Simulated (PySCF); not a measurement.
# C6H6MnN6 (+2): ligand-field states, spin distribution, part 2 of 2

PySCF 2.14.0. Atoms count from 0. The steps go on from the part before.

## 6. Ligand-field states: state-averaged CASSCF (avg hs) in water

The job: settings as JSON, then the geometry in Å.

```
{"job": {"kind": "lf", "basis": {"metal": "x2c-TZVPall", "ligand": "x2c-SVPall"}, "nevpt": true, "solvent": "water", "avg": "hs"}, "charge": 2, "metal": "Mn", "open_shell": "d5"}
Mn     0.000000     0.000000     0.000000
C     -0.048099     1.942925    -0.048099
N     -0.077021     3.099885    -0.077021
H     -0.105009     4.111797    -0.105009
C      0.048099    -1.942925     0.048099
N      0.077021    -3.099885     0.077021
H      0.105009    -4.111797     0.105009
C     -0.048099    -0.048099     1.942925
N     -0.077021    -0.077021     3.099885
H     -0.105009    -0.105009     4.111797
C      0.048099     0.048099    -1.942925
N      0.077021     0.077021    -3.099885
H      0.105009     0.105009    -4.111797
C      1.942925    -0.048099    -0.048099
N      3.099885    -0.077021    -0.077021
H      4.111797    -0.105009    -0.105009
C     -1.942925     0.048099     0.048099
N     -3.099885     0.077021     0.077021
H     -4.111797     0.105009     0.105009
```

Level: state-averaged CASSCF of the metal d shell, SC-NEVPT2 on the averaged canonical orbitals, state-interaction spin-orbit coupling.

What it wrote:

```text
basis functions 246, electrons 107, active (5e, 5o)
stage 1: DIIS on the effective Fock matrix, level shift 0.30
cycle   1  E = -1711.5565642294  dE = -1.712e+03  max|g| = 1.081e+00
cycle   2  E = -1711.2723076180  dE =  2.843e-01  max|g| = 1.433e+00
cycle   3  E = -1710.6730534638  dE =  5.993e-01  max|g| = 1.949e+00
cycle   4  E = -1713.7940501650  dE = -3.121e+00  max|g| = 2.803e-01
cycle   5  E = -1713.9829613566  dE = -1.889e-01  max|g| = 1.457e-01
cycle   6  E = -1714.0175950356  dE = -3.463e-02  max|g| = 9.934e-02
cycle   7  E = -1714.0281020938  dE = -1.051e-02  max|g| = 8.995e-02
cycle   8  E = -1714.0320340904  dE = -3.932e-03  max|g| = 5.705e-02
cycle   9  E = -1714.0332450564  dE = -1.211e-03  max|g| = 6.655e-02
cycle  10  E = -1714.0343710641  dE = -1.126e-03  max|g| = 5.079e-02
cycle  11  E = -1714.0347365484  dE = -3.655e-04  max|g| = 4.265e-02
cycle  12  E = -1714.0349461983  dE = -2.096e-04  max|g| = 3.687e-02
cycle  13  E = -1714.0350847180  dE = -1.385e-04  max|g| = 3.251e-02
cycle  14  E = -1714.0351978206  dE = -1.131e-04  max|g| = 2.774e-02
cycle  15  E = -1714.0352734978  dE = -7.568e-05  max|g| = 2.419e-02
cycle  16  E = -1714.0353505432  dE = -7.705e-05  max|g| = 1.954e-02
cycle  17  E = -1714.0354191607  dE = -6.862e-05  max|g| = 1.397e-02
cycle  18  E = -1714.0354627095  dE = -4.355e-05  max|g| = 9.351e-03
cycle  19  E = -1714.0354806086  dE = -1.790e-05  max|g| = 6.581e-03
cycle  20  E = -1714.0354899666  dE = -9.358e-06  max|g| = 4.661e-03
cycle  21  E = -1714.0354957129  dE = -5.746e-06  max|g| = 3.680e-03
cycle  22  E = -1714.0354983357  dE = -2.623e-06  max|g| = 2.668e-03
cycle  23  E = -1714.0354994172  dE = -1.082e-06  max|g| = 2.009e-03
cycle  24  E = -1714.0355000577  dE = -6.405e-07  max|g| = 1.628e-03
cycle  25  E = -1714.0355005869  dE = -5.292e-07  max|g| = 1.418e-03
cycle  26  E = -1714.0355009364  dE = -3.495e-07  max|g| = 1.158e-03
stage 2: quasi-Newton rotations from the point of smallest gradient
cycle  28  E = -1714.0355019158  dE = -9.794e-07  max|g| = 2.129e-04
cycle  29  E = -1714.0355019965  dE = -8.077e-08  max|g| = 8.508e-05
cycle  30  E = -1714.0355020054  dE = -8.833e-09  max|g| = 3.747e-05
cycle  31  E = -1714.0355020073  dE = -1.917e-09  max|g| = 1.139e-05
cycle  32  E = -1714.0355020076  dE = -3.265e-10  max|g| = 4.648e-06
converged average energy = -1714.0355020076

 mult deg   label        CASSCF/cm-1   NEVPT2/cm-1
   2   1   2A1g                0.0           0.0
   2   2   2Eg              1147.1        1419.8
   4   1   4A2g            10270.7       19169.2
   4   2   4Eg             10746.4       19720.2
   4   1   4A1g            17808.5       25186.8
   4   2   4Eg             17849.7       25431.5
   6   1   6A1g             7612.2       27540.8
   2   1   2A2g            22797.2       30761.0
   2   1   2A2g            23394.4       31330.3
   2   2   2Eg             23667.7       31656.8
   2   2   2Eg             25332.9       32766.1
   2   1   2A1g            26017.8       33444.6
   2   2   2Eg             27698.2       34691.7
   2   2   2Eg             34244.3       39748.4
   2   1   2A2g            34322.4       39894.4
   2   2   2Eg             38012.8       41919.7
   2   1   2A1g            38207.5       42187.7
   2   1   2A1g            40195.3       45329.7
   4   1   4A1g            34869.4       50510.5
   4   2   4Eg             35178.1       50648.6
   4   1   4A1g            37505.1       51693.8
   4   2   4Eg             37741.7       51812.8
   2   2   2Eg             43420.0       52066.8
   4   2   4Eg             42400.6       55647.7
   4   2   4Eg             49123.8       60479.1
   4   1   4A2g            49878.6       60882.0
   2   1   2A1g            48110.6       61236.6
   2   1   2A1g            49353.5       62300.1
   2   2   2Eg             49452.3       62471.3
   2   2   2Eg             53541.4       63758.5
   2   1   2A1g            55542.3       66459.3
   4   1   4A2g            56545.6       66729.5
   2   2   2Eg             56191.4       66978.8
   2   2   2Eg             55841.0       67237.7
   2   1   2A2g            55849.2       67270.9
   2   2   2Eg             58919.6       69512.8
   2   1   2A2g            58665.3       69605.2
   2   1   2A2g            59526.7       69903.5
   2   1   2A1g            63295.0       71602.6
   2   2   2Eg             63614.0       72182.1
   2   2   2Eg             65197.2       74471.6
   2   1   2A2g            66198.3       75357.7
   2   1   2A1g            69025.9       78251.2
   2   2   2Eg             69694.2       78752.0
   2   2   2Eg             76351.6       81552.2
   4   1   4A2g            68906.6       86233.0
   4   2   4Eg             69458.3       86531.8
   4   2   4Eg             77020.1       92566.5
   4   1   4A1g            77202.2       92754.1
   2   1   2A2g            87811.5       94181.3
   2   1   2A2g            80212.1       95170.9
   2   2   2Eg             85407.0       95564.1
   2   2   2Eg             80827.6       95822.3
   2   1   2A2g            81045.6       95871.7
   2   1   2A1g            86101.5       96110.5
   2   2   2Eg             88247.7       96135.8
   2   2   2Eg             89040.0       98456.3
   2   1   2A1g            95593.4      101467.1
   2   2   2Eg             94061.2      103504.7
   2   2   2Eg             95211.3      104259.6

spin-orbit levels / cm-1
      0.00  x2  2A1g 0.97 2Eg 0.03
   1352.31  x2  2Eg 0.97 2A1g 0.03
   1620.92  x2  2Eg 1.00
  19207.32  x2  4A2g 0.99
  19207.68  x2  4A2g 0.98
  19711.15  x2  4Eg 1.00
  19750.11  x2  4Eg 0.99
  19786.23  x2  4Eg 0.99
  19821.47  x2  4Eg 0.99
  25235.93  x2  4A1g 0.98
  25240.23  x2  4A1g 0.99
  25474.66  x2  4Eg 1.00
  25486.10  x2  4Eg 0.99
  25493.19  x2  4Eg 0.99
  25497.62  x2  4Eg 0.98
  27620.04  x2  6A1g 1.00
  27620.08  x2  6A1g 1.00
  27620.16  x2  6A1g 1.00
  30815.78  x2  2A2g 1.00
  31349.56  x2  2A2g 0.94 2Eg 0.06
  31618.94  x2  2Eg 0.99
  31805.63  x2  2Eg 0.94 2A2g 0.06
  32806.35  x2  2Eg 1.00
  32852.81  x2  2Eg 0.99
  33505.26  x2  2A1g 1.00
  34747.28  x2  2Eg 1.00
  34760.78  x2  2Eg 1.00
  39755.10  x2  2Eg 0.99
  39833.14  x2  2Eg 1.00
  39940.83  x2  2A2g 0.99
```

It took 53 s on 1 thread of Arm Neoverse V1, shared host; peak memory 1.1 GiB.

Warnings kept with the result: strongly covalent, metal-shell active space is small for this complex.

Key values:

| quantity | value |
| --- | --- |
| spin-orbit constant ζ | 300 cm⁻¹ |

Powder susceptibility:

| T (K) | χT (cm³ K/mol) | μ(eff) |
| --- | --- | --- |
| 2 | 0.501 | 2.00 |
| 20 | 0.509 | 2.02 |
| 100 | 0.545 | 2.09 |
| 300 | 0.633 | 2.25 |

## 7. Ligand field across the series

From the NEVPT2 states (cm⁻¹; the spread is that of the fitted one-electron ligand-field levels):

| step | setting | ground state | next state | orbital spread | Racah B | ζ | μ(eff), 300 K |
| --- | --- | --- | --- | --- | --- | --- | --- |
| 3 | as given | 2A1g | 2Eg at 1530 | 33464 | 899 | 283 | 2.18 |
| 6 | avg hs | 2A1g | 2Eg at 1420 | 30083 | 899 | 300 | 2.25 |

## 8. Summary of results

This closing draws on all 2 parts.

| quantity | value |
| --- | --- |
| point group | D3d |
| rotational constants (main isotopes) | 0.66, 0.66, 0.61 GHz |
| spin-orbit constant ζ (step 3, state-averaged CASSCF in water) | 283 cm⁻¹ |
| ground multiplicity, μ(eff) at 300 K (step 3, 6 donors at 1.94 Å) | 2, 2.18 μB |
| ground multiplicity, μ(eff) at 300 K (step 6, 6 donors at 1.94 Å) | 2, 2.25 μB |
| runs | 1 failed, 0 ended on unsound input |

What this shows: Relaxing lowered the energy by 0.506 eV in 8 steps; the close pair that moved most is Mn0–C10, from 2.073 to 1.944 Å. No frequency check was run at this level, so the end point may be a saddle. In step 3, χT goes from 0.48 at 2 K to 0.59 cm³ K/mol at 300 K, as higher levels fill or mix in. The spread of the ligand-field levels runs from 30083 cm⁻¹ (avg hs) to 33464 cm⁻¹ (as given); μ(eff) at 300 K: 2.18 to 2.25 μB. The bonding is strongly covalent, and an active space of the metal's shell alone is small for it, so these values are rough.
